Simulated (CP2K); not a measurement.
# Si2H4F2 (SMILES F[SiH2][SiH2]F): a chain of runs

Aim: a structure relaxation (PDG), then a structure relaxation, then a band of images between two shapes (PDG) of Si2H4F2. 

The results are computed with CP2K 2026.2.

5 further runs of the same task are left out: 2 that didn't finish, 3 set aside as unsound or not needed.

**1. Starting point**

Si2H4F2 has 8 atoms, charge 0, and is taken as a singlet. SMILES: `F[SiH2][SiH2]F`. The coordinates come from a PBE0-D4/def2-TZVP relaxation. This is one conformer, not always the lowest. The run starts from this shape.

Bond lengths: F1–Si2 1.605 Å, Si2–Si3 2.350 Å, Si3–F4 1.605 Å, Si2–H5 1.485 Å, Si2–H6 1.487 Å, Si3–H7 1.487 Å, Si3–H8 1.485 Å. Some angles: F1–Si2–Si3 110.4°, Si2–Si3–F4 110.4°, F1–Si2–H5 108.0°, F1–Si2–H6 108.1°, Si3–Si2–H5 111.7°, Si3–Si2–H6 109.2°, Si2–Si3–H7 109.2°, Si2–Si3–H8 111.7°, F4–Si3–H7 108.1°, F4–Si3–H8 108.0°.

**2. A geometry optimisation at PDG (run 1)**

molecule.xyz reads:

```xyz
8

F     -1.934800     1.205800    -0.274500
Si    -0.357800     1.128100     0.012400
Si     0.358600    -1.109600     0.044100
F      0.281000    -1.742000    -1.428800
H      0.340100     1.914200    -1.037000
H     -0.099800     1.743700     1.341600
H      1.774800    -1.164000     0.495400
H     -0.477100    -1.941900     0.946800
```

gas.inp reads:

```
&GLOBAL
  PROJECT_NAME gas
  RUN_TYPE GEO_OPT
  PRINT_LEVEL LOW
&END GLOBAL
&FORCE_EVAL
  METHOD QS
  &DFT
    &QS
      METHOD PDG
      EPS_DEFAULT 1.0E-10
      &SE
        &COULOMB
          CUTOFF [angstrom] 50
          RC_RANGE [angstrom] 0
        &END COULOMB
        &EXCHANGE
          CUTOFF [angstrom] 50
          RC_RANGE [angstrom] 0
        &END EXCHANGE
      &END SE
    &END QS
    &POISSON
      PERIODIC NONE
      POISSON_SOLVER ANALYTIC
    &END POISSON
    &SCF
      SCF_GUESS ATOMIC
      EPS_SCF 1.0E-06
      MAX_SCF 100
      ADDED_MOS 4
      &DIAGONALIZATION
        ALGORITHM STANDARD
      &END DIAGONALIZATION
      &MIXING
        METHOD DIRECT_P_MIXING
        ALPHA 0.4
      &END MIXING
    &END SCF
    ! extra output
    &PRINT
      &MOMENTS
        PERIODIC F
        REFERENCE COM
        MAX_MOMENT 1
      &END MOMENTS
      &MULLIKEN OFF
      &END MULLIKEN
      &HIRSHFELD OFF
      &END HIRSHFELD
    &END PRINT
  &END DFT
  &SUBSYS
    &CELL
      ABC 19.7 19.9 18.8
      PERIODIC NONE
    &END CELL
    &TOPOLOGY
      COORD_FILE_NAME molecule.xyz
      COORD_FILE_FORMAT XYZ
      &CENTER_COORDINATES
      &END CENTER_COORDINATES
    &END TOPOLOGY
  &END SUBSYS
&END FORCE_EVAL
&MOTION
  &GEO_OPT
    OPTIMIZER BFGS
    MAX_ITER 100
    MAX_FORCE 4.5E-04
    RMS_FORCE 3.0E-04
  &END GEO_OPT
  ! extra output
  &PRINT
    &TRAJECTORY
      &EACH
        GEO_OPT 1
      &END EACH
    &END TRAJECTORY
    &FORCES ON
      &EACH
        GEO_OPT 1
      &END EACH
    &END FORCES
    &RESTART OFF
    &END RESTART
    &RESTART_HISTORY OFF
    &END RESTART_HISTORY
  &END PRINT
&END MOTION
```

On the command line:

```sh
$ OMP_NUM_THREADS=1 cp2k.psmp -i gas.inp > gas.out 2>&1
```

The program printed:

```text
CP2K| version string:                                       CP2K version 2026.2
[...]
 GLOBAL| Method name                                                        CP2K
[...]
 GLOBAL| Run type                                                        GEO_OPT
[...]
                             - Atoms:                                          8
[...]
                             - Spherical basis functions:                     20
[...]
 Number of electrons:                                                         26
[...]
     1 P_Mix/Diag. 0.40E+00    0.0     0.79091464       -36.8071883193 -3.68E+01
[...]
  *** SCF run converged in    15 steps ***
[...]
 ENERGY| Total FORCE_EVAL ( QS ) energy [hartree]            -40.185580346384342
[...]
 OPT| Step number                                                              0
[...]
 OPT| Total energy [hartree]                                      -40.1855803464
[...]
 OPT| Step number                                                             10
[...]
 OPT| Total energy [hartree]                                      -40.1963438946
[...]
 OPT| Step number                                                             11
[...]
 OPT| Total energy [hartree]                                      -40.1963453715
[...]
 ***                    GEOMETRY OPTIMIZATION COMPLETED                      ***
[...]
     7 DIIS/Diag.  0.20E-06    0.0     0.00000036       -40.1963453715 -3.97E-11
  *** SCF run converged in     7 steps ***
  Core-core repulsion energy [eV]:                           1192.35319546656592
  Core Hamiltonian energy [eV]:                             -1847.47130703881680
  Two-electron integral energy [eV]:                         -877.36014392718369
  Electronic energy [eV]:                                   -2286.15137900240870
  Total energy [eV]:                                        -1093.79818353584255
  Atomic reference energy [eV]:                              1091.15072102087061
  Heat of formation [kcal/mol]:                               -61.05194079680455
[...]
 SE_DIPOLE| Moment [Debye]         -1.04532746      -0.35041244      -1.11173813
 SE_DIPOLE| Derivative [a.u.]       0.00000000       0.00000000       0.00000000
 ENERGY| Total FORCE_EVAL ( QS ) energy [hartree]            -40.196345371545796
[...]
```

It took 0.38 s on 1 thread of Arm Neoverse V2, shared host.

Step by step:

```
step  energy from the first frame kept (eV)  largest force (eV/Å)
   1                                 0.0000                0.8334
   2                                -0.0569                0.2409
   3                                -0.0641                0.1025
   4                                -0.0695                0.1233
   5                                -0.0721                0.1353
   6                                -0.0745                0.0751
   7                                -0.0754                0.0318
   8                                -0.0760                0.0490
   9                                -0.0765                0.0591
  10                                -0.0767                0.0330
  11                                -0.0767                0.0083
  12                                -0.0767                0.0083
```

After the run. Bond lengths: F1–Si2 1.567 Å, Si2–Si3 2.410 Å, Si3–F4 1.567 Å, Si2–H5 1.416 Å, Si2–H6 1.416 Å, Si3–H7 1.416 Å, Si3–H8 1.416 Å. Some angles: F1–Si2–Si3 112.6°, Si2–Si3–F4 112.6°, F1–Si2–H5 112.2°, F1–Si2–H6 112.2°, Si3–Si2–H5 106.2°, Si3–Si2–H6 103.1°, Si2–Si3–H7 103.1°, Si2–Si3–H8 106.2°, F4–Si3–H7 112.2°, F4–Si3–H8 112.2°.

**3. A geometry optimisation at PDG (run 2)**

molecule.xyz reads:

```xyz
8

F     -0.800287     1.593911     1.482945
Si    -0.357800     1.128100     0.012400
Si     0.358600    -1.109600     0.044100
F      0.281000    -1.742000    -1.428800
H     -1.514212     1.322493    -0.899291
H      0.767015     1.996148    -0.427581
H      1.774800    -1.164000     0.495400
H     -0.477100    -1.941900     0.946800
```

job.inp reads:

```
&global
  project job
  run_type GEO_OPT
  print_level LOW
&end

&force_eval
  method QS
  &dft
    charge 0
    multiplicity 1
    &qs
      method PDG
      eps_default 1.0E-10
      &se
        &coulomb
          cutoff [angstrom] 50
          rc_range [angstrom] 0
        &end
        &exchange
          cutoff [angstrom] 50
          rc_range [angstrom] 0
        &end
      &end
    &end
    &poisson
      periodic NONE
      poisson_solver ANALYTIC
    &end
    &scf
      scf_guess ATOMIC
      eps_scf 1.0E-06
      max_scf 100
      added_mos 4
      &diagonalization
        algorithm STANDARD
      &end
      &mixing
        method DIRECT_P_MIXING
        alpha 0.4
      &end
    &end
    &print
      &moments
        periodic F
        reference COM
        max_moment 1
      &end
      &mulliken OFF
      &end
      &hirshfeld OFF
      &end
    &end
  &end
  &subsys
    &cell
      abc [angstrom] 19.3 19.9 18.9
      periodic NONE
    &end
    &topology
      coord_file_name molecule.xyz
      coord_file_format XYZ
      &center_coordinates
      &end
    &end
  &end
&end

&motion
  &geo_opt
    optimizer BFGS
    max_iter 100
    max_force 4.5E-04
    rms_force 3.0E-04
  &end
  &print
    &trajectory
      &each
        geo_opt 1
      &end
    &end
    &forces ON
      &each
        geo_opt 1
      &end
    &end
    &restart OFF
    &end
    &restart_history OFF
    &end
  &end
&end
```

On the command line:

```sh
$ OMP_NUM_THREADS=1 cp2k.psmp -i job.inp > job.out 2>&1
```

The program printed:

```text
CP2K| version string:                                       CP2K version 2026.2
[...]
 GLOBAL| Method name                                                        CP2K
[...]
 GLOBAL| Run type                                                        GEO_OPT
[...]
                             - Atoms:                                          8
[...]
                             - Spherical basis functions:                     20
[...]
 Number of electrons:                                                         26
[...]
     1 P_Mix/Diag. 0.40E+00    0.0     0.79480670       -36.8072057363 -3.68E+01
[...]
  *** SCF run converged in    16 steps ***
[...]
 ENERGY| Total FORCE_EVAL ( QS ) energy [hartree]            -40.185424910582569
[...]
 OPT| Step number                                                              0
[...]
 OPT| Total energy [hartree]                                      -40.1854249106
[...]
 OPT| Step number                                                              6
[...]
 OPT| Total energy [hartree]                                      -40.1957843442
[...]
 OPT| Step number                                                              7
[...]
 OPT| Total energy [hartree]                                      -40.1957862085
[...]
 ***                    GEOMETRY OPTIMIZATION COMPLETED                      ***
[...]
     7 DIIS/Diag.  0.16E-06    0.0     0.00000038       -40.1957862085 -1.55E-11
  *** SCF run converged in     7 steps ***
  Core-core repulsion energy [eV]:                           1182.33803391687820
  Core Hamiltonian energy [eV]:                             -1847.40407417874303
  Two-electron integral energy [eV]:                         -857.43385534767901
  Electronic energy [eV]:                                   -2276.12100185258214
  Total energy [eV]:                                        -1093.78296793570416
  Atomic reference energy [eV]:                              1091.15072102087061
  Heat of formation [kcal/mol]:                               -60.70106069422055
[...]
 SE_DIPOLE| Moment [Debye]         -0.32906871      -0.10537212      -0.00147005
 SE_DIPOLE| Derivative [a.u.]       0.00000000       0.00000000       0.00000000
 ENERGY| Total FORCE_EVAL ( QS ) energy [hartree]            -40.195786208505112
[...]
```

Run time: 0.36 s. Hardware: 1 thread of Arm Neoverse V2, shared host.

The path in brief:

```
step  energy from the first frame kept (eV)  largest force (eV/Å)
   1                                 0.0000                0.8392
   2                                -0.0563                0.2309
   3                                -0.0615                0.0809
   4                                -0.0640                0.0698
   5                                -0.0650                0.0725
   6                                -0.0654                0.0324
   7                                -0.0654                0.0100
   8                                -0.0654                0.0100
```

After the run. Bond lengths: F1–Si2 1.567 Å, Si2–Si3 2.413 Å, Si3–F4 1.567 Å, Si2–H5 1.417 Å, Si2–H6 1.416 Å, Si3–H7 1.416 Å, Si3–H8 1.417 Å. Some angles: F1–Si2–Si3 110.2°, Si2–Si3–F4 110.2°, F1–Si2–H5 112.2°, F1–Si2–H6 112.1°, Si3–Si2–H5 106.3°, Si3–Si2–H6 105.6°, Si2–Si3–H7 105.6°, Si2–Si3–H8 106.3°, F4–Si3–H7 112.1°, F4–Si3–H8 112.2°.

**4. A band of images between two shapes at PDG (band type D-NEB, end cart set, images 5, spring 0.05 Eh/bohr^2) (run 3)**

start.xyz reads:

```xyz
8

F      7.983832    11.159749     9.196788
Si     9.525372    11.042760     9.452618
Si    10.295860     8.759079     9.447953
F     10.255556     8.111830     8.021444
H     10.283379    11.717847     8.465221
H      9.889382    11.500814    10.742471
H     11.616168     8.865634     9.949422
H      9.479176     8.064323    10.372946
```

end.xyz reads:

```xyz
8

F      8.726423    11.431452    10.913508
Si     9.155941    11.016775     9.464787
Si     9.891911     8.718839     9.437568
F      9.794945     8.135565     7.986491
H      8.083038    11.101348     8.543774
H     10.256311    11.775610     8.996428
H     11.224544     8.739108     9.916824
H      9.060257     8.024391    10.350053
```

qs.inp reads:

```
&GLOBAL
  PROJECT qs
  RUN_TYPE BAND
  PRINT_LEVEL LOW
&END GLOBAL
&FORCE_EVAL
  METHOD QS
  &DFT
    CHARGE 0
    MULTIPLICITY 1
    &QS
      METHOD PDG
      EPS_DEFAULT 1.0E-10
      &SE
        &COULOMB
          CUTOFF [angstrom] 50
          RC_RANGE [angstrom] 0
        &END COULOMB
        &EXCHANGE
          CUTOFF [angstrom] 50
          RC_RANGE [angstrom] 0
        &END EXCHANGE
      &END SE
    &END QS
    &POISSON
      PERIODIC NONE
      POISSON_SOLVER ANALYTIC
    &END POISSON
    &SCF
      SCF_GUESS ATOMIC
      EPS_SCF 1.0E-06
      MAX_SCF 100
      ADDED_MOS 4
      &DIAGONALIZATION
        ALGORITHM STANDARD
      &END DIAGONALIZATION
      &MIXING
        METHOD DIRECT_P_MIXING
        ALPHA 0.4
      &END MIXING
    &END SCF
    &PRINT
      &MULLIKEN OFF
      &END MULLIKEN
      &HIRSHFELD OFF
      &END HIRSHFELD
    &END PRINT
  &END DFT
  &SUBSYS
    &CELL
      ABC [angstrom] 19.6 19.8 18.9
      PERIODIC NONE
    &END CELL
    &TOPOLOGY
      COORD_FILE_NAME start.xyz
      COORD_FILE_FORMAT XYZ
    &END TOPOLOGY
  &END SUBSYS
&END FORCE_EVAL
&MOTION
  &BAND
    BAND_TYPE D-NEB
    NUMBER_OF_REPLICA 5
    K_SPRING 0.05
    ROTATE_FRAMES T
    ALIGN_FRAMES T
    &CONVERGENCE_CONTROL
      MAX_FORCE 0.001
      RMS_FORCE 0.0007
      MAX_DR 0.005
      RMS_DR 0.003
    &END CONVERGENCE_CONTROL
    &OPTIMIZE_BAND
      OPT_TYPE DIIS
      &DIIS
        MAX_STEPS 60
        N_DIIS 3
        NO_LS T
        STEPSIZE 1.0
        MAX_STEPSIZE 2.0
      &END DIIS
    &END OPTIMIZE_BAND
    &REPLICA
      COORD_FILE_NAME start.xyz
    &END REPLICA
    &REPLICA
      COORD_FILE_NAME end.xyz
    &END REPLICA
    &PROGRAM_RUN_INFO
      INITIAL_CONFIGURATION_INFO T
    &END PROGRAM_RUN_INFO
    &CONVERGENCE_INFO ON
    &END CONVERGENCE_INFO
  &END BAND
  &PRINT
    &RESTART OFF
    &END RESTART
    &RESTART_HISTORY OFF
    &END RESTART_HISTORY
  &END PRINT
&END MOTION
```

On the command line:

```sh
$ OMP_NUM_THREADS=1 cp2k.psmp -i qs.inp -o qs.out
```

The program printed:

```text
CP2K| version string:                                       CP2K version 2026.2
 CP2K| Input file name                                                    qs.inp

[... 215 lines left out ...]
 BAND TOTAL ENERGY [au]        =                             -200.97873835322505
[... 135 lines left out ...]
 BAND TOTAL ENERGY [au]        =                             -200.97988170746316
[... 135 lines left out ...]
 BAND TOTAL ENERGY [au]        =                             -200.98001960208410
[... 135 lines left out ...]
 BAND TOTAL ENERGY [au]        =                             -200.98009889852710
[... 135 lines left out ...]
 BAND TOTAL ENERGY [au]        =                             -200.98011729257843
[... 135 lines left out ...]
 BAND TOTAL ENERGY [au]        =                             -200.98012075316061
[... 135 lines left out ...]
 BAND TOTAL ENERGY [au]        =                             -200.98009605707358
[... 135 lines left out ...]
 BAND TOTAL ENERGY [au]        =                             -200.98012838756088
[... 8 lines left out ...]
 dump_neb_final: Band task not yet converged, writing XYZ trajectory anyway:
  qs-FINAL-1.xyz

 dump_neb_final: Done!

 MEMORY| Estimated peak process memory [MiB]                                 147

 -------------------------------------------------------------------------------
 -                                                                             -
 -                                T I M I N G                                  -
 -                                                                             -
 -------------------------------------------------------------------------------
 SUBROUTINE                       CALLS  ASD         SELF TIME        TOTAL TIME
                                MAXIMUM       AVERAGE  MAXIMUM  AVERAGE  MAXIMUM
 CP2K                                 1  1.0    0.002    0.002    5.262    5.262
 neb                                  1  2.0    5.242    5.242    5.255    5.255
 -------------------------------------------------------------------------------

 -------------------------------------------------------------------------------
```

Wall time 5.7 s (1 thread of Arm Neoverse V2, shared host).

The iterations ended before the threshold was met.

**5. Results**

| quantity | value |
| --- | --- |
| run 1, PDG: total energy at the end | -40.19635 Eh |
| run 1, PDG: dipole moment (of the density that the program reports) | 1.57 D |
| run 1, PDG: heat of formation | -61.1 kcal/mol |
| run 2, PDG: total energy at the end | -40.19579 Eh |
| run 2, PDG: dipole moment (of the density that the program reports) | 0.35 D |
| run 2, PDG: heat of formation | -60.7 kcal/mol |
| run 3, PDG | no result (not converged) |

**Reading.** The optimisation (run 1, PDG) took 11 steps and changed the energy by -0.293 eV. The optimisation (run 2, PDG) took 7 steps and changed the energy by -0.282 eV. 1 of the 3 runs did not end normally.
